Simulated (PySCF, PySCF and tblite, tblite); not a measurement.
# C₅H₁₃BNP: a path driven as pyramidal inversion, and NMR exchange

Aim: the barrier and rate of pyramidal inversion in C₅H₁₃BNP (`CC#[N+][B@H-](P)CCC`), and what it does to NMR lines.

Computed with tblite 0.8.0 (tight binding) and PySCF 2.14.0 (DFT, with response routines of our own); each step states its level. Atoms count from 0 throughout.

## (1) The starting structure

21 atoms, charge 0, multiplicity 1; geometry from: force field or distance geometry start.

Bonds of the start (Å): B3–C5 1.62, B3–H11 1.18, B3–P4 1.95, C0–C1 1.48, C0–H10 1.10, C0–H8 1.11, C0–H9 1.11, C1–N2 1.14, C5–C6 1.53, C5–H14 1.11, C5–H15 1.11, C6–C7 1.52, C6–H16 1.11, C6–H17 1.12, C7–H18 1.11, C7–H19 1.11, C7–H20 1.12, N2–B3 1.50, P4–H12 1.45, P4–H13 1.45.

## (2) GFN2-xTB relaxation, start minimum

The job: settings as JSON, then the geometry in Å.

```
{"job": {"xc": "GFN2-xTB", "basis": "xTB", "kind": "relax"}, "charge": 0, "multiplicity": 1}
C      3.243600    -1.506600     0.020700
C      2.162500    -0.505900    -0.097900
N      1.331200     0.271500    -0.171200
B      0.232400     1.291500    -0.293900
P      0.708100     2.864800     0.747300
C     -1.154400     0.668600     0.269900
C     -1.682300    -0.445900    -0.635500
C     -2.989600    -1.005300    -0.089100
H      3.917200    -1.419900    -0.851600
H      2.788100    -2.521800     0.051500
H      3.806800    -1.328700     0.952200
H      0.100400     1.593800    -1.426700
H      2.043600     2.958400     0.194000
H      1.141300     2.117100     1.907000
H     -0.983700     0.283300     1.300300
H     -1.904700     1.486400     0.343000
H     -1.855800    -0.052100    -1.654200
H     -0.942800    -1.281200    -0.692200
H     -2.846800    -1.431300     0.928200
H     -3.353800    -1.814600    -0.758900
H     -3.770200    -0.205200    -0.043400
```

Launch:

```console
OMP_NUM_THREADS=1 python ens_run.py task.json out
```

The driver reads the study from task.json and runs its stages one after another.

Log:

```text
step      E/eV     max force
  0    -652.08068    2.969
  1    -652.04146    6.306
  2    -652.25880    1.037
  3    -652.29041    0.613
  4    -652.30581    0.500
  5    -652.32072    0.287
  6    -652.33257    0.223
  7    -652.34274    0.215
  8    -652.34905    0.256
  9    -652.35277    0.208
 10    -652.35513    0.108
 11    -652.35726    0.122
 12    -652.35967    0.133
 13    -652.36202    0.098
 14    -652.36374    0.093
 15    -652.36488    0.089
 16    -652.36577    0.076
 17    -652.36658    0.075
 18    -652.36729    0.064
 19    -652.36791    0.064
 20    -652.36852    0.057
 21    -652.36919    0.059
 22    -652.36988    0.065
 23    -652.37058    0.089
 24    -652.37132    0.109
 25    -652.37210    0.101
 26    -652.37282    0.065
 27    -652.37345    0.053
 28    -652.37408    0.074
 29    -652.37479    0.078
 30    -652.37552    0.067
 31    -652.37616    0.061
 32    -652.37671    0.056
 33    -652.37730    0.071
 34    -652.37802    0.075
 35    -652.37876    0.067
 36    -652.37931    0.049
 37    -652.37968    0.039
 38    -652.38001    0.052
 39    -652.38036    0.049
 40    -652.38065    0.042
 41    -652.38084    0.025
 42    -652.38099    0.032
 43    -652.38116    0.036
 44    -652.38133    0.027
 45    -652.38145    0.024
 46    -652.38153    0.020
 47    -652.38161    0.025
 48    -652.38171    0.027
 49    -652.38179    0.019
 50    -652.38184    0.016
 51    -652.38187    0.015
 52    -652.38191    0.014
 53    -652.38195    0.014
 54    -652.38198    0.010
 55    -652.38200    0.010
 56    -652.38201    0.009
 57    -652.38202    0.011
 58    -652.38205    0.014
 59    -652.38207    0.014
 60    -652.38209    0.012
 61    -652.38211    0.010
 62    -652.38213    0.014
 63    -652.38217    0.018
 64    -652.38222    0.019
 65    -652.38228    0.017
 66    -652.38232    0.031
 67    -652.38233    0.086
 68    -652.38238    0.014
 69    -652.38240    0.015
 70    -652.38241    0.012
 71    -652.38242    0.005
 72    -652.38242    0.005
 73    -652.38242    0.006
 74    -652.38243    0.004
 75    -652.38243    0.004
 76    -652.38243    0.003
 77    -652.38243    0.005
 78    -652.38244    0.004
 79    -652.38244    0.003
 80    -652.38244    0.003
 81    -652.38244    0.004
 82    -652.38244    0.003
 83    -652.38245    0.005
 84    -652.38245    0.006
 85    -652.38246    0.007
 86    -652.38247    0.009
 87    -652.38247    0.006
 88    -652.38248    0.006
 89    -652.38249    0.008
 90    -652.38250    0.005
 91    -652.38250    0.003
 92    -652.38250    0.003
```

Gain 0.302 eV; displacement 0.13 Å root mean square.

## (3) Relaxed scan, inversion

The job: settings as JSON, then the geometry in Å.

```
{"job": {"xc": "GFN2-xTB", "basis": "xTB", "coordinate": [["t", [13, 3, 12, 4], 0.3333333333333333], ["t", [3, 12, 13, 4], 0.3333333333333333], ["t", [12, 13, 3, 4], 0.3333333333333333]], "kind": "drive"}, "charge": 0, "multiplicity": 1}
C      3.183690    -1.392497     0.062978
C      2.116561    -0.467541    -0.158949
N      1.276432     0.307570    -0.323834
B      0.220799     1.304630    -0.388390
P      0.893398     2.758668     0.809730
C     -1.152138     0.657139     0.216191
C     -1.720744    -0.473821    -0.639402
C     -3.014980    -1.037326    -0.061568
H      3.887329    -1.342364    -0.768359
H      2.788720    -2.406637     0.133788
H      3.706469    -1.146384     0.988599
H      0.143331     1.706149    -1.503349
H      2.204175     2.784570     0.334876
H      1.260564     1.947988     1.883664
H     -0.987862     0.280849     1.230709
H     -1.903552     1.445702     0.295666
H     -1.908084    -0.101033    -1.648634
H     -0.983229    -1.278351    -0.720170
H     -2.846611    -1.430527     0.939471
H     -3.401294    -1.841272    -0.685638
H     -3.771893    -0.258570     0.002150
```

Log:

```text
point  coordinate     E/eV
  0    -42.100     -652.22899
  1    -30.200     -651.82304
  2    -16.100     -651.37894
  3     -0.800     -651.13402
  4     15.100     -651.22260
  5     30.800     -651.71061
  6     42.700     -652.17301
  7     51.400     -652.35309
```

The highest point is number 3, 25.3 kcal/mol above the first.

## (4) Nudged elastic band, leg 1

Changed since step 3:

```diff
@@ -1,2 +1,2 @@
-{"job": {"xc": "GFN2-xTB", "basis": "xTB", "coordinate": [["t", [13, 3, 12, 4], 0.3333333333333333], ["t", [3, 12, 13, 4], 0.3333333333333333], ["t", [12, 13, 3, 4], 0.3333333333333333]], "kind": "drive"}, "charge": 0, "multiplicity": 1}
+{"job": {"xc": "GFN2-xTB", "basis": "xTB", "kind": "neb"}, "charge": 0, "multiplicity": 1}
 C      3.183690    -1.392497     0.062978
```

Log:

```text
image   E - E0 / eV
  0       0.0000
  1       0.0515
  2       1.2885
  3       0.1301
  4       0.0637
  5       0.0261
  6       0.0238
```

The run did not converge, so its numbers are no properties of the molecule.

## (5) Saddle search, leg 1

The job: settings as JSON, then the geometry in Å.

```
{"job": {"xc": "GFN2-xTB", "basis": "xTB", "kind": "saddle"}, "charge": 0, "multiplicity": 1}
C      3.231127    -1.529990    -0.000009
C      2.127012    -0.666011    -0.278700
N      1.286283     0.108684    -0.436890
B      0.273143     1.221578    -0.413372
P      1.095990     2.464606     0.807260
C     -1.112112     0.627807     0.200829
C     -1.732564    -0.479756    -0.648483
C     -3.031345    -1.003123    -0.044676
H      3.939609    -1.495661    -0.827854
H      2.879984    -2.554216     0.126532
H      3.730056    -1.202525     0.914095
H      0.226749     1.679838    -1.504826
H      1.898349     3.509080     0.521591
H      0.988926     2.422891     2.151611
H     -0.946457     0.247312     1.213939
H     -1.830576     1.444667     0.292724
H     -1.927727    -0.092384    -1.650580
H     -1.021610    -1.305190    -0.749810
H     -2.854811    -1.403574     0.951801
H     -3.457085    -1.791498    -0.662036
H     -3.762942    -0.202535     0.036853
```

Log:

```text
step      E/eV     max force
  0    -651.13402   0.4830
  1    -651.12386   0.2188
  2    -651.12149   0.0883
  3    -651.12143   0.0687
  4    -651.12080   0.1071
  5    -651.12134   0.1053
  6    -651.12165   0.0912
  7    -651.12142   0.0573
  8    -651.11987   0.1678
  9    -651.12183   0.0172
 10    -651.12187   0.0122
 11    -651.12176   0.0826
 12    -651.12193   0.0188
 13    -651.12199   0.0100
 14    -651.12200   0.0404
 15    -651.12203   0.0049
 16    -651.12207   0.0078
 17    -651.12209   0.0186
 18    -651.12212   0.0095
 19    -651.12214   0.0139
 20    -651.12216   0.0071
 21    -651.12218   0.0112
 22    -651.12218   0.0010
lowest wavenumbers (cm-1): -808.0 32.5 42.7 63.8 86.3 98.0
```

Point group C1; 1 imaginary mode, 808i cm⁻¹, carried by H12, H13, P4. Steps downhill from it reached both ends.

## (6) Shieldings, start: BHandHLYP/pcSseg-1 in chloroform

The job: settings as JSON, then the geometry in Å.

```
{"job": {"kind": "nmr", "xc": "BHandHLYP", "basis": "pcSseg-1", "solvent": "chloroform", "pop": false}, "charge": 0, "multiplicity": 1}
C      3.183690    -1.392497     0.062978
C      2.116561    -0.467541    -0.158949
N      1.276432     0.307570    -0.323834
B      0.220799     1.304630    -0.388390
P      0.893398     2.758668     0.809730
C     -1.152138     0.657139     0.216191
C     -1.720744    -0.473821    -0.639402
C     -3.014980    -1.037326    -0.061568
H      3.887329    -1.342364    -0.768359
H      2.788720    -2.406637     0.133788
H      3.706469    -1.146384     0.988599
H      0.143331     1.706149    -1.503349
H      2.204175     2.784570     0.334876
H      1.260564     1.947988     1.883664
H     -0.987862     0.280849     1.230709
H     -1.903552     1.445702     0.295666
H     -1.908084    -0.101033    -1.648634
H     -0.983229    -1.278351    -0.720170
H     -2.846611    -1.430527     0.939471
H     -3.401294    -1.841272    -0.685638
H     -3.771893    -0.258570     0.002150
```

Log:

```text
coarse grid: 17264 points
cycle   1  E = -618.9562367424  dE =  1.036e+00  |g| = 5.047e-01  |ddm| = 3.877e+00
cycle   2  E = -618.9333623974  dE =  2.287e-02  |g| = 6.672e-01  |ddm| = 9.792e-01
cycle   3  E = -619.0331576461  dE = -9.980e-02  |g| = 1.091e-01  |ddm| = 4.941e-01
cycle   4  E = -619.0353039472  dE = -2.146e-03  |g| = 5.182e-02  |ddm| = 1.037e-01
cycle   5  E = -619.0359046773  dE = -6.007e-04  |g| = 4.739e-03  |ddm| = 4.130e-02
cycle   6  E = -619.0359112267  dE = -6.549e-06  |g| = 2.159e-03  |ddm| = 8.014e-03
final grid: 160008 points
cycle   7  E = -619.0743700028  dE = -2.412e-05  |g| = 4.367e-03  |ddm| = 1.785e-02
cycle   8  E = -619.0743713188  dE = -1.316e-06  |g| = 3.722e-03  |ddm| = 6.840e-03
cycle   9  E = -619.0743747943  dE = -3.475e-06  |g| = 2.424e-04  |ddm| = 3.074e-03
cycle  10  E = -619.0743748080  dE = -1.366e-08  |g| = 1.050e-04  |ddm| = 3.617e-04
cycle  11  E = -619.0743748109  dE = -2.880e-09  |g| = 1.451e-05  |ddm| = 1.214e-04
cycle  12  E = -619.0743748109  dE = -8.026e-11  |g| = 7.318e-06  |ddm| = 3.172e-05
converged SCF energy = -619.0743748109

GIAO shielding tensors (ppm)
atom      isotropic    diamagn.    paramagn.     s11        s22        s33       span
  0 C      184.520     247.841     -63.320    175.248    177.423    200.890     25.642
  1 C       53.309     274.831    -221.522    -37.784    -26.322    224.034    261.819
  2 N       44.098     333.265    -289.166   -123.892    -99.691    355.878    479.769
  3 B      131.712     185.219     -53.507    122.939    134.005    138.194     15.255
  4 P      497.469     967.474    -470.005    414.423    483.171    594.813    180.390
  5 C      156.654     251.507     -94.853    145.922    148.132    175.909     29.987
  6 C      159.366     247.350     -87.984    146.755    160.319    171.025     24.270
  7 C      165.897     244.847     -78.949    151.834    158.604    187.254     35.420
  8 H       29.072      24.956       4.116     24.041     26.565     36.610     12.570
  9 H       29.107      28.701       0.407     23.749     27.206     36.367     12.618
 10 H       29.059      26.542       2.517     23.927     27.201     36.048     12.121
 11 H       30.366      31.559      -1.192     28.951     29.279     32.868      3.917
 12 H       30.643      31.941      -1.298     26.883     28.270     36.777      9.893
 13 H       31.024      32.981      -1.958     27.643     29.686     35.742      8.099
 14 H       31.838      35.774      -3.936     27.749     32.877     34.889      7.140
 15 H       31.397      33.774      -2.377     26.320     32.197     35.675      9.356
 16 H       30.673      32.572      -1.899     25.434     30.733     35.852     10.417
 17 H       30.607      35.275      -4.668     25.051     31.935     34.836      9.784
 18 H       31.005      30.455       0.550     26.954     29.569     36.493      9.539
 19 H       30.616      28.286       2.330     25.801     27.841     38.207     12.405
 20 H       30.886      28.995       1.891     26.831     29.076     36.751      9.919
```

Run time: 40 s. Hardware: 1 thread of Arm Neoverse V2, shared host; peak memory 1.1 GiB.

This run: HOMO -7.21 eV, LUMO 0.69 eV; dipole 9.94 D.

## (7) Shieldings, saddle of leg 1: BHandHLYP/pcSseg-1 in chloroform

The job: settings as JSON, then the geometry in Å.

```
{"job": {"kind": "nmr", "xc": "BHandHLYP", "basis": "pcSseg-1", "solvent": "chloroform", "pop": false}, "charge": 0, "multiplicity": 1}
C      3.191869    -1.559424    -0.011285
C      2.121066    -0.648466    -0.265895
N      1.300202     0.146431    -0.418112
B      0.277813     1.251132    -0.383857
P      1.111135     2.486151     0.839777
C     -1.100796     0.624278     0.214404
C     -1.701381    -0.478328    -0.656324
C     -3.002098    -1.022575    -0.074611
H      3.732334    -1.762955    -0.935827
H      2.793328    -2.494409     0.382927
H      3.876786    -1.123642     0.718044
H      0.225844     1.716402    -1.471717
H      1.831306     3.584500     0.542356
H      0.969227     2.476362     2.179983
H     -0.934664     0.227826     1.221030
H     -1.832531     1.427924     0.315420
H     -1.890532    -0.082049    -1.656207
H     -0.983226    -1.297252    -0.759658
H     -2.832124    -1.439304     0.916511
H     -3.413850    -1.804786    -0.709916
H     -3.739708    -0.227815     0.012957
```

Log:

```text
coarse grid: 17264 points
cycle   1  E = -618.9244229012  dE =  1.109e+00  |g| = 4.856e-01  |ddm| = 3.920e+00
cycle   2  E = -618.9114103419  dE =  1.301e-02  |g| = 6.214e-01  |ddm| = 9.381e-01
cycle   3  E = -618.9958323837  dE = -8.442e-02  |g| = 1.147e-01  |ddm| = 4.632e-01
cycle   4  E = -618.9982604061  dE = -2.428e-03  |g| = 4.963e-02  |ddm| = 1.013e-01
cycle   5  E = -618.9988076123  dE = -5.472e-04  |g| = 4.910e-03  |ddm| = 4.106e-02
cycle   6  E = -618.9988144195  dE = -6.807e-06  |g| = 2.300e-03  |ddm| = 8.499e-03
final grid: 160008 points
cycle   7  E = -619.0367168944  dE = -2.426e-05  |g| = 4.604e-03  |ddm| = 1.787e-02
cycle   8  E = -619.0367182929  dE = -1.398e-06  |g| = 3.965e-03  |ddm| = 7.067e-03
cycle   9  E = -619.0367222587  dE = -3.966e-06  |g| = 2.936e-04  |ddm| = 3.248e-03
cycle  10  E = -619.0367222722  dE = -1.358e-08  |g| = 1.917e-04  |ddm| = 3.427e-04
cycle  11  E = -619.0367222786  dE = -6.330e-09  |g| = 7.136e-05  |ddm| = 1.604e-04
cycle  12  E = -619.0367222798  dE = -1.208e-09  |g| = 8.705e-06  |ddm| = 5.718e-05
cycle  13  E = -619.0367222798  dE = -3.433e-11  |g| = 2.650e-06  |ddm| = 2.360e-05
converged SCF energy = -619.0367222798

GIAO shielding tensors (ppm)
atom      isotropic    diamagn.    paramagn.     s11        s22        s33       span
  0 C      183.958     248.108     -64.150    173.008    177.677    201.190     28.182
  1 C       53.124     274.079    -220.955    -41.432    -27.164    227.968    269.400
  2 N       37.704     334.398    -296.694   -138.348   -101.252    352.712    491.060
  3 B      127.648     183.601     -55.953    115.923    130.704    136.317     20.394
  4 P      608.788     970.491    -361.703    443.257    688.337    694.772    251.515
  5 C      157.605     250.771     -93.165    137.816    155.500    179.500     41.685
  6 C      159.379     247.510     -88.131    148.011    158.863    171.262     23.250
  7 C      166.110     244.645     -78.535    152.184    158.879    187.265     35.081
  8 H       29.134      25.030       4.104     24.097     26.471     36.834     12.737
  9 H       29.149      28.685       0.464     23.854     27.256     36.336     12.482
 10 H       29.113      26.165       2.948     24.293     27.225     35.821     11.528
 11 H       29.764      30.595      -0.831     27.489     29.350     32.452      4.963
 12 H       30.262      32.161      -1.899     24.440     26.568     39.779     15.340
 13 H       30.645      33.189      -2.544     24.763     28.283     38.888     14.125
 14 H       31.656      35.454      -3.799     27.587     32.880     34.500      6.912
 15 H       31.322      33.391      -2.069     26.015     32.061     35.890      9.875
 16 H       30.649      32.277      -1.627     25.540     30.610     35.798     10.257
 17 H       30.724      34.952      -4.228     25.141     31.989     35.042      9.901
 18 H       31.002      30.321       0.681     26.942     29.599     36.464      9.522
 19 H       30.618      28.103       2.515     25.818     27.791     38.245     12.427
 20 H       30.865      28.881       1.984     26.763     29.085     36.748      9.986
```

It took 43 s on 1 thread of Arm Neoverse V2, shared host; peak memory 1.2 GiB.

In short: HOMO -5.80 eV, LUMO 0.72 eV; dipole 8.91 D.

## (8) Shieldings, end: BHandHLYP/pcSseg-1 in chloroform

The job: settings as JSON, then the geometry in Å.

```
{"job": {"kind": "nmr", "xc": "BHandHLYP", "basis": "pcSseg-1", "solvent": "chloroform", "pop": false}, "charge": 0, "multiplicity": 1}
C      3.170735    -1.724739    -0.022353
C      2.207485    -0.685732    -0.205467
N      1.437329     0.159449    -0.355220
B      0.462725     1.239130    -0.416777
P      1.294461     2.689458     0.703437
C     -0.942580     0.696931     0.219471
C     -1.604167    -0.395844    -0.619277
C     -2.921286    -0.867605    -0.011235
H      4.023380    -1.550264    -0.678910
H      2.728454    -2.693062    -0.259921
H      3.513761    -1.730557     1.012883
H      0.398169     1.614925    -1.542557
H      0.176354     3.508780     0.649079
H      0.904340     2.178784     1.938206
H     -0.787239     0.312911     1.232486
H     -1.639360     1.533815     0.306810
H     -1.787340    -0.015437    -1.626543
H     -0.924629    -1.248759    -0.710648
H     -2.759112    -1.267244     0.988382
H     -3.374186    -1.646275    -0.622440
H     -3.622703    -0.039231     0.063619
```

Log:

```text
coarse grid: 17264 points
cycle   1  E = -618.9545028449  dE =  1.033e+00  |g| = 5.072e-01  |ddm| = 3.876e+00
cycle   2  E = -618.9317532344  dE =  2.275e-02  |g| = 6.689e-01  |ddm| = 9.919e-01
cycle   3  E = -619.0319823418  dE = -1.002e-01  |g| = 1.098e-01  |ddm| = 4.936e-01
cycle   4  E = -619.0341523369  dE = -2.170e-03  |g| = 5.171e-02  |ddm| = 1.009e-01
cycle   5  E = -619.0347468009  dE = -5.945e-04  |g| = 4.872e-03  |ddm| = 4.205e-02
cycle   6  E = -619.0347537317  dE = -6.931e-06  |g| = 2.289e-03  |ddm| = 8.620e-03
final grid: 160008 points
cycle   7  E = -619.0734089682  dE = -2.485e-05  |g| = 4.446e-03  |ddm| = 2.337e-02
cycle   8  E = -619.0734103395  dE = -1.371e-06  |g| = 3.800e-03  |ddm| = 7.187e-03
cycle   9  E = -619.0734139685  dE = -3.629e-06  |g| = 2.786e-04  |ddm| = 3.124e-03
cycle  10  E = -619.0734139834  dE = -1.485e-08  |g| = 1.599e-04  |ddm| = 3.691e-04
cycle  11  E = -619.0734139876  dE = -4.262e-09  |g| = 6.878e-05  |ddm| = 1.659e-04
cycle  12  E = -619.0734139887  dE = -1.075e-09  |g| = 1.152e-05  |ddm| = 5.154e-05
cycle  13  E = -619.0734139888  dE = -4.388e-11  |g| = 3.095e-06  |ddm| = 2.178e-05
converged SCF energy = -619.0734139888

GIAO shielding tensors (ppm)
atom      isotropic    diamagn.    paramagn.     s11        s22        s33       span
  0 C      185.158     247.545     -62.387    176.356    177.551    201.567     25.211
  1 C       57.309     274.770    -217.460    -37.893    -34.651    244.472    282.365
  2 N       47.043     332.365    -285.322   -107.487    -98.577    347.191    454.678
  3 B      130.983     184.997     -54.014    122.331    133.178    137.439     15.108
  4 P      531.784     967.585    -435.801    451.992    544.092    599.268    147.276
  5 C      148.776     252.213    -103.437    130.765    139.406    176.157     45.392
  6 C      159.312     248.030     -88.719    146.984    160.129    170.822     23.837
  7 C      165.893     245.301     -79.407    151.890    158.557    187.233     35.343
  8 H       29.126      24.078       5.048     23.990     26.676     36.711     12.721
  9 H       29.136      28.241       0.894     23.782     27.221     36.404     12.622
 10 H       29.142      26.822       2.320     23.983     27.174     36.268     12.286
 11 H       30.270      31.531      -1.260     28.831     29.307     32.674      3.843
 12 H       30.926      32.208      -1.282     26.208     28.537     38.032     11.824
 13 H       31.187      32.897      -1.710     27.462     29.655     36.445      8.983
 14 H       31.609      36.277      -4.669     28.082     32.451     34.292      6.210
 15 H       31.201      34.991      -3.790     26.177     32.697     34.728      8.551
 16 H       30.664      32.962      -2.298     25.536     30.736     35.719     10.184
 17 H       30.603      35.536      -4.933     25.040     31.950     34.820      9.781
 18 H       30.992      30.829       0.163     26.995     29.560     36.420      9.425
 19 H       30.616      28.620       1.995     25.807     27.831     38.210     12.404
 20 H       30.879      29.521       1.358     26.815     29.112     36.709      9.894
```

Run time: 39 s. Hardware: 1 thread of Arm Neoverse V2, shared host; peak memory 1.1 GiB.

Key values: HOMO -7.10 eV, LUMO 0.71 eV; dipole 9.14 D.

[end of part 1 of 2]
